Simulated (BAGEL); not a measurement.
# CHBCl2N (SMILES [N]=CB(Cl)Cl) at UHF/6-31G(d) (density fitting with qzvpp-jkfit, spherical functions)

Aim: the vertical ionisation energy of CHBCl2N at UHF/6-31G* (density fitting with qzvpp-jkfit, spherical functions), from 2 runs. 

The calculation is run with BAGEL 1.2.2.

1 further run of the same task is left out (set aside as unsound or not needed).

## Step 1: The system as given

CHBCl2N has 6 atoms, charge 0, and is taken as a doublet. SMILES: `[N]=CB(Cl)Cl`. Geometry: relaxed at GFN2-xTB.

Bond lengths: N1–C2 1.221 Å, C2–B3 1.608 Å, B3–Cl4 1.697 Å, B3–Cl5 1.711 Å, C2–H6 1.102 Å. Angles: N1–C2–B3 125.9°, C2–B3–Cl4 120.5°, C2–B3–Cl5 118.6°, Cl4–B3–Cl5 120.9°, N1–C2–H6 121.0°, B3–C2–H6 113.1°.

## Step 2: A single-point energy at UHF/6-31G(d) (density fitting with qzvpp-jkfit, spherical functions)

Input file input.json:

```json
{ "bagel": [

{
  "title": "molecule",
  "basis": "6-31gs.json",
  "df_basis": "qzvpp-jkfit",
  "angstrom": true,
  "geometry": [
    { "atom": "N", "xyz": [   -0.555530,   -1.024250,    1.493430 ] },
    { "atom": "C", "xyz": [   -0.194990,   -0.037930,    0.870280 ] },
    { "atom": "B", "xyz": [    0.149890,    0.011990,   -0.699060 ] },
    { "atom": "Cl", "xyz": [   -0.029530,   -1.371740,   -1.665500 ] },
    { "atom": "Cl", "xyz": [    0.701870,    1.486220,   -1.369830 ] },
    { "atom": "H", "xyz": [   -0.071720,    0.935720,    1.370680 ] }
  ]
},
{
  "title": "uhf",
  "nopen": 1
},
{
  "title": "print",
  "file": "orbitals.molden",
  "orbitals": true
}

]}
```

The basis set 6-31G* is read from a file made from the Basis Set Exchange's data (not shown).

Launch:

```console
BAGEL_NUM_THREADS=1 BAGEL input.json > input.out
```

The log of the run:

```text
* using 1 threads per process

  ===============================================================
  ===============================================================

  *** Geometry ***

  { "atom" : "N", "xyz" : [     -1.049800,     -1.935552,      2.822174 ] },
  { "atom" : "C", "xyz" : [     -0.368478,     -0.071677,      1.644591 ] },
  { "atom" : "B", "xyz" : [      0.283251,      0.022658,     -1.321032 ] },
  { "atom" : "Cl", "xyz" : [     -0.055804,     -2.592213,     -3.147339 ] },
  { "atom" : "Cl", "xyz" : [      1.326342,      2.808549,     -2.588604 ] },
  { "atom" : "H", "xyz" : [     -0.135531,      1.768255,      2.590210 ] },

  Number of auxiliary basis functions:      501

  Since a DF basis is specified, we compute 2- and 3-index integrals:
    o Being stored without compression. Storage requirement is 0.026 GB

  Number of basis functions:       80
  Number of electrons      :       53

    * METHOD: MOLECULE                             0.22

  *** Open-shell HF ***

  === Nuclear Repulsion ===
   224.0866888295

      * DIIS with orbital gradients will be used.

  === UHF iteration (6-31gs.json) ===
      0      -1036.38045572          0.03383858           0.13
      1      -1036.48638031          0.02738862           0.13
      2      -1036.52832342          0.02147922           0.13
      3      -1036.58100418          0.00219990           0.13
      4      -1036.58424593          0.00086182           0.14
      5      -1036.58511594          0.00030369           0.13
      6      -1036.58572347          0.00009854           0.13
      7      -1036.58616286          0.00005439           0.13
      8      -1036.58651657          0.00004282           0.13
      9      -1036.58691197          0.00004213           0.13
     10      -1036.58694261          0.00004184           0.13
     11      -1036.58715162          0.00004145           0.13
     12      -1036.58771734          0.00004099           0.13
     13      -1036.58767004          0.00004137           0.13
     14      -1036.58783759          0.00003734           0.13
     15      -1036.58838580          0.00003853           0.12
     16      -1036.58827784          0.00005160           0.12
     17      -1036.58817076          0.00006991           0.12
     18      -1036.58834241          0.00002333           0.13
     19      -1036.58838491          0.00000246           0.13
     20      -1036.58838609          0.00000151           0.13
     21      -1036.58838610          0.00000098           0.13
     22      -1036.58838610          0.00000049           0.13
     23      -1036.58838610          0.00000031           0.13
     24      -1036.58838610          0.00000019           0.13
     25      -1036.58838610          0.00000007           0.13
     26      -1036.58838610          0.00000006           0.12
     27      -1036.58838610          0.00000005           0.13
     28      -1036.58838610          0.00000002           0.13
     29      -1036.58838610          0.00000001           0.13
    * SCF iteration converged.

    * S^2 (UHF) is 0.9385

    * Permanent dipole moment:
           (   -0.162701,    -0.629894,     0.095197) a.u.

    * METHOD: UHF                                  3.94

    * METHOD: PRINT                                0.01

  ===============================================================
```

Wall time 4.5 s (1 thread of Arm Neoverse V2, shared host); peak memory 0.12 GiB.

## Step 3: The singlet cation at the same level

Input file job.json:

```json
{ "bagel": [

{
  "title": "molecule",
  "basis": "6-31gs.json",
  "df_basis": "qzvpp-jkfit",
  "angstrom": true,
  "geometry": [
    { "atom": "N", "xyz": [      -0.555530,      -1.024250,       1.493430 ] },
    { "atom": "C", "xyz": [      -0.194990,      -0.037930,       0.870280 ] },
    { "atom": "B", "xyz": [       0.149890,       0.011990,      -0.699060 ] },
    { "atom": "Cl", "xyz": [      -0.029530,      -1.371740,      -1.665500 ] },
    { "atom": "Cl", "xyz": [       0.701870,       1.486220,      -1.369830 ] },
    { "atom": "H", "xyz": [      -0.071720,       0.935720,       1.370680 ] }
  ]
},

{ "title": "hf", "charge": 1 },

{ "title": "print", "file": "orbitals.molden", "orbitals": true }

]}
```

The basis set 6-31G* is read from a file made from the Basis Set Exchange's data (not shown).

Launch:

```console
BAGEL_NUM_THREADS=1 BAGEL job.json > job.out
```

The log of the run:

```text
* using 1 threads per process

  ===============================================================
  ===============================================================

  *** Geometry ***

  { "atom" : "N", "xyz" : [     -1.049800,     -1.935552,      2.822174 ] },
  { "atom" : "C", "xyz" : [     -0.368478,     -0.071677,      1.644591 ] },
  { "atom" : "B", "xyz" : [      0.283251,      0.022658,     -1.321032 ] },
  { "atom" : "Cl", "xyz" : [     -0.055804,     -2.592213,     -3.147339 ] },
  { "atom" : "Cl", "xyz" : [      1.326342,      2.808549,     -2.588604 ] },
  { "atom" : "H", "xyz" : [     -0.135531,      1.768255,      2.590210 ] },

  Number of auxiliary basis functions:      501

  Since a DF basis is specified, we compute 2- and 3-index integrals:
    o Being stored without compression. Storage requirement is 0.026 GB

  Number of basis functions:       80
  Number of electrons      :       53

    * METHOD: MOLECULE                             0.22

  *** RHF ***

  === Nuclear Repulsion ===
   224.0866888295

      * DIIS with orbital gradients will be used.

  === RHF iteration (6-31gs.json) ===
      0      -1036.05990141          0.01700339           0.06
      1      -1036.12863679          0.01480746           0.06
      2      -1036.21255861          0.00252188           0.06
      3      -1036.21964780          0.00115430           0.06
      4      -1036.22132659          0.00066495           0.06
      5      -1036.22216925          0.00021572           0.06
      6      -1036.22225416          0.00006311           0.06
      7      -1036.22226035          0.00002449           0.06
      8      -1036.22226122          0.00001162           0.08
      9      -1036.22226146          0.00000631           0.06
     10      -1036.22226152          0.00000369           0.06
     11      -1036.22226155          0.00000141           0.06
     12      -1036.22226156          0.00000060           0.06
     13      -1036.22226156          0.00000030           0.06
     14      -1036.22226156          0.00000016           0.06
     15      -1036.22226156          0.00000007           0.06
     16      -1036.22226156          0.00000003           0.06
     17      -1036.22226156          0.00000002           0.06
     18      -1036.22226156          0.00000001           0.06
     19      -1036.22226156          0.00000001           0.06
    * SCF iteration converged.

    * Permanent dipole moment:
           (    0.417620,    -0.337783,    -2.326422) a.u.

    * METHOD: HF                                   1.39

    * METHOD: PRINT                                0.01

  ===============================================================
```

It took 1.9 s on 1 thread of Arm Neoverse V2, shared host; peak memory 0.12 GiB.

## Step 4: Summary of results

At UHF/6-31G* (density fitting with qzvpp-jkfit, spherical functions):

| quantity | value |
| --- | --- |
| doublet CHBCl2N: total energy | -1036.58839 Eh |
| doublet CHBCl2N: dipole moment | 1.67 D |
| doublet CHBCl2N: ⟨S²⟩ | 0.939 |
| singlet cation: total energy | -1036.22226 Eh |
| singlet cation: HOMO energy | -17.85 eV |
| singlet cation: LUMO energy | -7.52 eV |
| singlet cation: HOMO–LUMO gap | 10.33 eV |
| vertical ionisation energy (to the singlet cation) | 9.963 eV |

In words: Removing an electron at fixed nuclei costs 9.96 eV (230 kcal/mol). Only the singlet of the ionised species was computed; a triplet could lie lower. ⟨S²⟩ (doublet CHBCl2N) is 0.94 where a pure doublet has 0.75: the reference is spin-contaminated.
